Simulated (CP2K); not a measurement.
# GFN2-xTB run of C2H9NPSi+ (SMILES C=NC[SiH2][PH3+])

What is the energy difference between two shapes of C2H9NPSi+ at GFN2-xTB? 

The results are computed with CP2K 2026.2.

## (1) The system as given

C2H9NPSi+: 14 atoms, total charge +1, spin state singlet. As SMILES, `C=NC[SiH2][PH3+]`. Geometry: relaxed at GFN2-xTB. This is one conformer, not always the lowest.

Bond lengths: C1–N2 1.256 Å, N2–C3 1.439 Å, C3–Si4 1.930 Å, Si4–P5 2.313 Å, C1–H6 1.087 Å, C1–H7 1.081 Å, C3–H8 1.095 Å, C3–H9 1.092 Å, Si4–H10 1.459 Å, Si4–H11 1.460 Å, P5–H12 1.371 Å, P5–H13 1.373 Å, P5–H14 1.408 Å. Some angles: C1–N2–C3 124.1°, N2–C3–Si4 101.9°, C3–Si4–P5 84.4°, N2–C1–H6 123.5°, N2–C1–H7 118.8°, N2–C3–H8 108.3°, N2–C3–H9 112.7°, Si4–C3–H8 110.3°, Si4–C3–H9 116.6°, C3–Si4–H10 116.9°.

## (2) Energy and forces at GFN2-xTB

Input file gas.inp:

```
&FORCE_EVAL
  METHOD QS
  &DFT
    CHARGE 1
    &QS
      METHOD XTB
      EPS_DEFAULT 1.0E-10
      &XTB
        GFN_TYPE TBLITE
        &TBLITE
          METHOD GFN2
        &END TBLITE
        CHECK_ATOMIC_CHARGES F
      &END XTB
    &END QS
    &POISSON
      PERIODIC NONE
      POISSON_SOLVER ANALYTIC
    &END POISSON
    &SCF
      SCF_GUESS ATOMIC
      EPS_SCF 1.0E-07
      MAX_SCF 150
      ADDED_MOS 4
      &DIAGONALIZATION
        ALGORITHM STANDARD
      &END DIAGONALIZATION
      &MIXING
        METHOD DIRECT_P_MIXING
        ALPHA 0.4
      &END MIXING
    &END SCF
    &PRINT
      &MOMENTS
        PERIODIC F
        REFERENCE COM
        MAX_MOMENT 1
      &END MOMENTS
      &MO ON
        ENERGIES T
        OCCUPATION_NUMBERS T
        NDIGITS 6
        &EACH
          QS_SCF 0
        &END EACH
        ADD_LAST NUMERIC
      &END MO
      &HIRSHFELD OFF
      &END HIRSHFELD
    &END PRINT
  &END DFT
  &SUBSYS
    &CELL
      ABC 20.5 20.7 19.8
      PERIODIC NONE
    &END CELL
    &COORD
      UNIT bohr
      C     -0.1987803     3.2278034     2.3523500
      N     -0.1858924     1.5463440     0.6779203
      C     -2.4275044     0.4867746    -0.4381708
      Si    -1.2826894    -2.8352317    -1.4174647
      P      2.7057666    -1.2198749    -0.6462674
      H     -1.9151240     4.0816384     3.0888140
      H      1.5853101     3.8888863     3.0973178
      H     -2.9086476     1.6031303    -2.1128461
      H     -4.0598498     0.5675037     0.8219742
      H     -1.4492688    -3.4713513    -4.0942617
      H     -1.7007913    -4.8298754     0.4433675
      H      3.5945803     0.7835749    -2.0277328
      H      3.7221935    -0.8396053     1.7111848
      H      4.5207162    -2.9897357    -1.4562041
    &END COORD
    &TOPOLOGY
      &CENTER_COORDINATES
      &END CENTER_COORDINATES
    &END TOPOLOGY
  &END SUBSYS
  &PRINT
    &FORCES ON
    &END FORCES
  &END PRINT
&END FORCE_EVAL

&GLOBAL
  PROJECT_NAME gas
  RUN_TYPE ENERGY_FORCE
  PRINT_LEVEL MEDIUM
&END GLOBAL
```

On the command line:

```bash
$ OMP_NUM_THREADS=1 cp2k.psmp -i gas.inp -o gas.out
```

The program printed:

```text
CP2K| version string:                                       CP2K version 2026.2
[...]
 GLOBAL| Method name                                                        CP2K
[...]
 GLOBAL| Run type                                                   ENERGY_FORCE
[...]
                             - Atoms:                                         14
[...]
                             - Spherical basis functions:                     39
[...]
 Number of electrons:                                                         30
[...]
  *** SCF run converged in    22 steps ***
[...]
  Fermi energy:                                                -0.46688421766006
[...]
 TB_DIPOLE| Moment [Debye]         -0.79281950      -0.81975713      -0.23809011
 TB_DIPOLE| Derivative [a.u.]       0.00000000       0.00000000       0.00000000
[...]
 ENERGY| Total FORCE_EVAL ( QS ) energy [hartree]            -15.592623573334256
 FORCES| Atomic forces [hartree/bohr]
 FORCES|   Atom     x               y               z               |f|
 FORCES|      1  2.01227581E-05  1.53963995E-04  9.94525454E-05   1.84392641E-04
 FORCES|      2 -6.69982187E-05 -2.53766664E-04 -1.41868683E-04   2.98350472E-04
 FORCES|      3 -1.19377921E-04  1.42759557E-04 -6.46798440E-05   1.97014876E-04
 FORCES|      4 -7.55628459E-05  6.06825909E-05 -2.47150617E-05   1.00014773E-04
 FORCES|      5  6.26780470E-05  3.35961409E-05  4.94259732E-05   8.66034935E-05
 FORCES|      6  4.60315555E-06  1.67543247E-06  2.88470798E-05   2.92600432E-05
 FORCES|      7 -3.76107287E-06  8.27595130E-06 -2.35261615E-05   2.52213662E-05
 FORCES|      8  2.21660645E-05 -1.28949416E-04  1.72444883E-04   2.16463679E-04
 FORCES|      9  1.17467849E-04  7.86551203E-06 -7.82644885E-05   1.41371468E-04
 FORCES|     10  1.22062069E-05 -1.09707521E-05 -2.99032121E-05   3.41108631E-05
 FORCES|     11  1.79471560E-05 -3.63560756E-06  1.52874120E-05   2.38542033E-05
 FORCES|     12  1.78666959E-05 -1.39757269E-05 -5.51168478E-06   2.33434880E-05
 FORCES|     13 -1.60988251E-05 -8.14050586E-06  7.89414021E-06   1.96915579E-05
[...]
```

Wall time 0.24 s (1 thread of Arm Neoverse V2, shared host).

## (3) The distorted shape at the same level

Input file job.inp:

```
&GLOBAL
  PROJECT job
  RUN_TYPE ENERGY_FORCE
  PRINT_LEVEL MEDIUM
&END GLOBAL
&FORCE_EVAL
  METHOD QS
  &DFT
    CHARGE 1
    MULTIPLICITY 1
    &QS
      METHOD XTB
      EPS_DEFAULT 1.0E-10
      &XTB
        GFN_TYPE TBLITE
        &TBLITE
          METHOD GFN2
        &END TBLITE
        CHECK_ATOMIC_CHARGES F
      &END XTB
    &END QS
    &POISSON
      PERIODIC NONE
      POISSON_SOLVER ANALYTIC
    &END POISSON
    &SCF
      SCF_GUESS ATOMIC
      EPS_SCF 1.0E-07
      MAX_SCF 150
      ADDED_MOS 4
      &DIAGONALIZATION
        ALGORITHM STANDARD
      &END DIAGONALIZATION
      &MIXING
        METHOD DIRECT_P_MIXING
        ALPHA 0.4
      &END MIXING
    &END SCF
    &PRINT
      &MOMENTS
        PERIODIC F
        REFERENCE COM
        MAX_MOMENT 1
      &END MOMENTS
      &MO ON
        ENERGIES T
        OCCUPATION_NUMBERS T
        NDIGITS 6
        &EACH
          QS_SCF 0
        &END EACH
        ADD_LAST NUMERIC
      &END MO
      &HIRSHFELD OFF
      &END HIRSHFELD
    &END PRINT
  &END DFT
  &SUBSYS
    &CELL
      ABC [angstrom] 20.5 20.8 19.9
      PERIODIC NONE
    &END CELL
    &COORD
      UNIT bohr
      C     -0.0748577     3.2568504     2.3802952
      N     -0.1875799     1.3210565     0.6199984
      C     -2.3395414     0.4408202    -0.4651901
      Si    -1.2929128    -2.8099188    -1.5411624
      P      2.6655966    -1.2084969    -0.6317298
      H     -1.8458240     4.1520930     3.0967301
      H      1.5633666     3.7346185     2.9851229
      H     -2.9021847     1.7297910    -2.1062169
      H     -4.1250132     0.5918490     0.8085798
      H     -1.5011965    -3.5184074    -4.1895927
      H     -1.6796245    -4.8602868     0.3632280
      H      3.6391250     0.9797531    -2.1418798
      H      3.7452747    -0.8656590     1.6759962
      H      4.4622481    -2.9570416    -1.3847573
    &END COORD
    &TOPOLOGY
      &CENTER_COORDINATES
      &END CENTER_COORDINATES
    &END TOPOLOGY
  &END SUBSYS
  &PRINT
    &FORCES ON
    &END FORCES
  &END PRINT
&END FORCE_EVAL
```

On the command line:

```bash
$ OMP_NUM_THREADS=1 cp2k.psmp -i job.inp -o job.out
```

The program printed:

```text
CP2K| version string:                                       CP2K version 2026.2
[...]
 GLOBAL| Method name                                                        CP2K
[...]
 GLOBAL| Run type                                                   ENERGY_FORCE
[...]
                             - Atoms:                                         14
[...]
                             - Spherical basis functions:                     39
[...]
 Number of electrons:                                                         30
[...]
  *** SCF run converged in    22 steps ***
[...]
  Fermi energy:                                                -0.50370524666923
[...]
 TB_DIPOLE| Moment [Debye]         -1.26847942      -0.37422410      -0.15348992
 TB_DIPOLE| Derivative [a.u.]       0.00000000       0.00000000       0.00000000
[...]
 ENERGY| Total FORCE_EVAL ( QS ) energy [hartree]            -15.550137216985199
 FORCES| Atomic forces [hartree/bohr]
 FORCES|   Atom     x               y               z               |f|
 FORCES|      1 -1.21956487E-01 -1.05759057E-01 -1.02864250E-01   1.91414254E-01
 FORCES|      2  3.76432797E-02  1.10647949E-01  9.58904811E-02   1.51178601E-01
 FORCES|      3 -7.09654449E-02  1.39892780E-02 -1.12748235E-02   7.32046168E-02
 FORCES|      4  1.34951753E-03 -2.36763541E-02  3.42223968E-03   2.39604396E-02
 FORCES|      5  5.56051047E-03  2.70218726E-02 -2.35738040E-02   3.62880849E-02
 FORCES|      6  1.63213187E-02 -8.72639594E-03 -8.66549338E-03   2.04359049E-02
 FORCES|      7  1.01825413E-01  3.03872441E-02  3.81642742E-02   1.12908419E-01
 FORCES|      8  6.95597760E-03 -1.50479730E-02  1.27705286E-02   2.09263833E-02
 FORCES|      9  2.56741800E-02 -5.11452755E-03 -1.59719827E-02   3.06663683E-02
 FORCES|     10  5.98656380E-05  1.10890029E-03 -1.05929743E-03   1.53471652E-03
 FORCES|     11  3.45247063E-04  7.69027388E-03 -6.81673318E-03   1.02823810E-02
 FORCES|     12 -1.14661612E-02 -2.90864496E-02  1.94233977E-02   3.68071024E-02
 FORCES|     13  2.10244833E-04  2.72681490E-03  7.44547264E-03   7.93188409E-03
[...]
```

It took 0.24 s on 1 thread of Arm Neoverse V2, shared host.

## (4) Results

At GFN2-xTB:

| quantity | value |
| --- | --- |
| first shape: total energy | -15.59262 Eh |
| first shape: HOMO energy | -15.38 eV |
| first shape: LUMO energy | -11.81 eV |
| first shape: HOMO–LUMO gap | 3.57 eV |
| first shape: largest force on an atom | 0.015 eV/Å |
| distorted shape: total energy | -15.55014 Eh |
| distorted shape: HOMO energy | -15.37 eV |
| distorted shape: LUMO energy | -12.81 eV |
| distorted shape: HOMO–LUMO gap | 2.56 eV |
| distorted shape: largest force on an atom | 9.843 eV/Å |
| energy change with the atoms displaced | 1.156 eV |

What this shows: With the atoms displaced the energy rises by 1.16 eV (27 kcal/mol).
